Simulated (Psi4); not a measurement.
**PBE0/def2-SVPD run of BH2SClO (SMILES OB(S)Cl)**

What is the vertical electron affinity of BH2SClO at PBE0/def2-SVPD? 

The results are computed with Psi4 1.11.

2 further runs of the same task are left out: 2 set aside as unsound or not needed.

### 1 The system as given

BH2SClO has 6 atoms, charge 0, and is taken as a singlet. As SMILES, `OB(S)Cl`. The shape is that of a PBE0-D4/def2-TZVP optimisation. This is one conformer, not always the lowest.

Bond lengths: O1–B2 1.348 Å, B2–S3 1.800 Å, B2–Cl4 1.770 Å, O1–H5 0.962 Å, S3–H6 1.344 Å. Angles: O1–B2–S3 121.5°, O1–B2–Cl4 120.9°, S3–B2–Cl4 117.6°, B2–O1–H5 113.2°, B2–S3–H6 94.9°.

### 2 Energy and gradient at PBE0/def2-SVPD

Input file bclh2os.in:

```
memory 1600 MB

molecule {
  0 1
  O
  B 1 r2
  S 2 r3 1 a3
  Cl 2 r4 1 a4 3 d4
  H 1 r5 2 a5 4 d5
  H 3 r6 2 a6 1 d6

  r2 = 1.348495
  r3 = 1.799906
  a3 = 121.50233
  r4 = 1.770345
  a4 = 120.87666
  d4 = 179.99063
  r5 = 0.961792
  a5 = 113.21796
  d5 = -0.00537
  r6 = 1.343994
  a6 = 94.85877
  d6 = -0.00692
  symmetry c1
  no_reorient
  no_com
}

set globals {
  puream               true
  e_convergence        1e-09
  d_convergence        1e-08
  scf_type             pk
  dft_radial_points    99
  dft_spherical_points 590
}

E, wfn = gradient('pbe0/def2-SVPD', return_wfn=True)
```

The run is started by

```bash
$ psi4 -i bclh2os.in -o bclh2os.out -n 1
```

bclh2os.out:

```text
[...]
  Running in c1 symmetry.
[...]
  Nuclear repulsion =  185.660798491869826
[...]
  Multiplicity = 1
[...]
  Nalpha       = 24
  Nbeta        = 24
[...]
    Number of basis functions: 113
[...]
   @RKS iter   1:  -958.89064967013985   -7.23361e-02   5.80839e-03 DIIS/ADIIS
[...]
   @RKS iter  11:  -959.07189811185208   -2.28511e-11   5.54093e-09 DIIS
[...]
    Orbital Energies [Eh]
    ---------------------
    Doubly Occupied:
       1A   -101.701601     2A    -89.028131     3A    -19.264362
       4A     -9.549800     5A     -8.025323     6A     -7.288751
       7A     -7.283309     8A     -7.282391     9A     -6.892780
      10A     -5.967050    11A     -5.963293    12A     -5.960010
      13A     -1.081752    14A     -0.871252    15A     -0.776128
      16A     -0.607452    17A     -0.512023    18A     -0.470898
      19A     -0.432071    20A     -0.406349    21A     -0.366243
      22A     -0.357609    23A     -0.345770    24A     -0.294602
[...]
  @RKS Final Energy:  -959.07189811185208
   => Energetics <=
    Nuclear Repulsion Energy =            185.6607984918698264
    One-Electron Energy =               -1692.1749507199415348
    Two-Electron Energy =                 598.0344563432893210
    DFT Exchange-Correlation Energy =     -50.5922022270697767
    Empirical Dispersion Energy =           0.0000000000000000
    VV10 Nonlocal Energy =                  0.0000000000000000
    Total Energy =                       -959.0718981118520787
[...]
 Multipole Moments:
 ------------------------------------------------------------------------------------
     Multipole            Electronic (a.u.)      Nuclear  (a.u.)        Total (a.u.)
 ------------------------------------------------------------------------------------
 L = 1.  Multiply by 2.5417464519 to convert [e a0] to [Debye]
 Dipole X            :          0.0002597           -0.0003246           -0.0000648
 Dipole Y            :          2.8801886           -2.7894874            0.0907012
 Dipole Z            :          1.9394634           -2.5807409           -0.6412774
 Magnitude           :                                                    0.6476600
[...]
  -Total Gradient:
     Atom            X                  Y                   Z
    ------   -----------------  -----------------  -----------------
       1        0.000005171493    -0.000449936817    -0.000929033355
       2       -0.000012186826     0.001821099575     0.002620274998
       3        0.000003643952    -0.000169239436    -0.004560690793
       4        0.000003113895    -0.003331714686    -0.001681544709
       5        0.000000071411    -0.000455191815     0.001251492602
       6        0.000000199590     0.002586336105     0.003304701077
[...]
```

Wall time 31 s (1 thread of AMD EPYC 7R43 (Zen 3), shared host); peak memory 0.64 GiB.

### 3 The doublet anion, same level

Input file job.json:

```json
{
  "schema_name": "qcschema_input",
  "schema_version": 1,
  "molecule": {
    "schema_name": "qcschema_molecule",
    "schema_version": 2,
    "symbols": ["O", "B", "S", "Cl", "H", "H"],
    "geometry": [0.57013037, 1.71587132, -1.18523623, -0.43898338, -0.41271619, -0.21335008, 0.6292788, -1.69338358, 2.75106329, -2.87370652, -2.04846312, -1.8222629, -0.16686282, 2.19699559, -2.77544076, 2.35951204, 0.1207535, 3.1581103],
    "molecular_charge": -1,
    "molecular_multiplicity": 2,
    "fix_symmetry": "c1",
    "fix_com": true,
    "fix_orientation": true
  },
  "driver": "gradient",
  "model": {
    "method": "pbe0",
    "basis": "def2-SVPD"
  },
  "keywords": {
    "reference": "uks",
    "puream": true,
    "e_convergence": 1e-09,
    "d_convergence": 1e-08,
    "scf_type": "pk",
    "dft_radial_points": 99,
    "dft_spherical_points": 590,
    "maxiter": 200,
    "scf_properties": ["WIBERG_LOWDIN_INDICES", "LOWDIN_CHARGES", "QUADRUPOLE"]
  }
}
```

The run is started by

```bash
$ psi4 --qcschema job.json -n 1 --memory 1600MB
```

stdout, shortened:

```text
[...]
  Running in c1 symmetry.
[...]
  Nuclear repulsion =  185.660834939229744
[...]
  Multiplicity = 2
[...]
  Nalpha       = 25
  Nbeta        = 24
[...]
    Number of basis functions: 113
[...]
   @UKS iter   1:  -958.67203349419344    1.46281e-01   7.21473e-03 DIIS/ADIIS
[...]
   @UKS iter  16:  -959.04202323742561   -1.90994e-11   6.02551e-09 DIIS
[...]
   @S^2 Observed:                7.502307613E-01
[...]
  @UKS Final Energy:  -959.04202323742561
   => Energetics <=
    Nuclear Repulsion Energy =            185.6608349392297441
    One-Electron Energy =               -1699.1654672252625460
    Two-Electron Energy =                 605.1332408242866450
    DFT Exchange-Correlation Energy =     -50.6706317756794675
    Empirical Dispersion Energy =           0.0000000000000000
    VV10 Nonlocal Energy =                  0.0000000000000000
    Total Energy =                       -959.0420232374256102
[...]
 Multipole Moments:
 ------------------------------------------------------------------------------------
     Multipole            Electronic (a.u.)      Nuclear  (a.u.)        Total (a.u.)
 ------------------------------------------------------------------------------------
 L = 1.  Multiply by 2.5417464519 to convert [e a0] to [Debye]
 Dipole X            :         34.5941554          -34.2257748            0.3683806
 Dipole Y            :         47.9886435          -47.9368716            0.0517719
 Dipole Z            :         -2.3520914            2.8725726            0.5204813
 Magnitude           :                                                    0.6397541
 L = 2.  Multiply by 1.3450342976 to convert [e a0^2] to [Debye ang]
 Quadrupole XX       :       -199.3759837          155.8841461          -43.4918376
 Quadrupole XY       :        -91.1572717           91.6741878            0.5169161
[...]
  -Total Gradient:
     Atom            X                  Y                   Z
    ------   -----------------  -----------------  -----------------
       1       -0.002449016098     0.010067078767    -0.014847458497
       2       -0.005440603781    -0.014307190516     0.008434225543
       3        0.003145606643     0.009406078383    -0.006159804324
       4        0.006438287591     0.006228575721     0.002105875268
       5        0.003715772709    -0.005501985013     0.011492448380
       6       -0.005413148898    -0.005897023517    -0.001024617572
[...]
```

The result, in JSON:

```text
{
 "driver": "gradient",
 "model": {
  "method": "pbe0",
  "basis": "def2-SVPD"
 },
 "success": true,
 "return_result": [-0.002449016097865464, 0.010067078767252546, -0.0148474584970099, -0.00544060378060339, -0.014307190515818496, 0.00843422554289086, 0.0031456066427871937, 0.009406078382757421, -0.006159804324024118, 0.006438287590705444, 0.006228575720675353, 0.0021058752676049453, 0.0037157727088370784, -0.005501985013205105, 0.011492448379677722, -0.005413148898037484, -0.005897023517044325, -0.0010246175719497846],
 "properties": {
  "calcinfo_nbasis": 113,
  "calcinfo_nmo": 113,
  "calcinfo_nalpha": 25,
  "calcinfo_nbeta": 24,
  "calcinfo_natom": 6,
  "nuclear_repulsion_energy": 185.66083493922974,
  "return_energy": -959.0420232374256,
  "return_gradient": [-0.002449016097865464, 0.010067078767252546, -0.0148474584970099, -0.00544060378060339, -0.014307190515818496, 0.00843422554289086, 0.0031456066427871937, 0.009406078382757421, -0.006159804324024118, 0.006438287590705444, 0.006228575720675353, 0.0021058752676049453, 0.0037157727088370784, -0.005501985013205105, 0.011492448379677722, -0.005413148898037484, -0.005897023517044325, -0.0010246175719497846],
  "scf_one_electron_energy": -1699.1654672252625,
  "scf_two_electron_energy": 605.1332408242866,
  "scf_xc_energy": -50.67063177567947,
  "scf_dipole_moment": [0.3683806421668123, 0.051771869646813684, 0.5204812637583442],
  "scf_total_energy": -959.0420232374256,
  "scf_total_gradient": [-0.002449016097865464, 0.010067078767252546, -0.0148474584970099, -0.00544060378060339, -0.014307190515818496, 0.00843422554289086, 0.0031456066427871937, 0.009406078382757421, -0.006159804324024118, 0.006438287590705444, 0.006228575720675353, 0.0021058752676049453, 0.0037157727088370784, -0.005501985013205105, 0.011492448379677722, -0.005413148898037484, -0.005897023517044325, -0.0010246175719497846],
  "scf_iterations": 16
 }
}
```

It took 56 s on 1 thread of AMD EPYC 7R43 (Zen 3), shared host; peak memory 0.64 GiB.

### 4 Summary of results

At PBE0/def2-SVPD:

| quantity | value |
| --- | --- |
| singlet BH2SClO: total energy | -959.07190 Eh |
| singlet BH2SClO: dipole moment | 1.65 D |
| singlet BH2SClO: HOMO energy | -8.02 eV |
| singlet BH2SClO: LUMO energy | -0.24 eV |
| singlet BH2SClO: HOMO–LUMO gap | 7.78 eV |
| singlet BH2SClO: largest force on an atom | 0.235 eV/Å |
| doublet anion: total energy | -959.04202 Eh |
| doublet anion: HOMO energy (highest over α and β) | 1.86 eV |
| doublet anion: LUMO energy (lowest over α and β) | 3.08 eV |
| doublet anion: ⟨S²⟩ | 0.750 |
| doublet anion: largest force on an atom | 0.931 eV/Å |
| vertical electron affinity (to the doublet anion) | -0.813 eV |

What this shows: The anion lies 0.81 eV (18.7 kcal/mol) above the neutral: the electron isn't bound at this level, and such a value depends on the basis. The HOMO (doublet anion) lies at positive energy, 1.86 eV; only total energies tell whether the electron is bound.
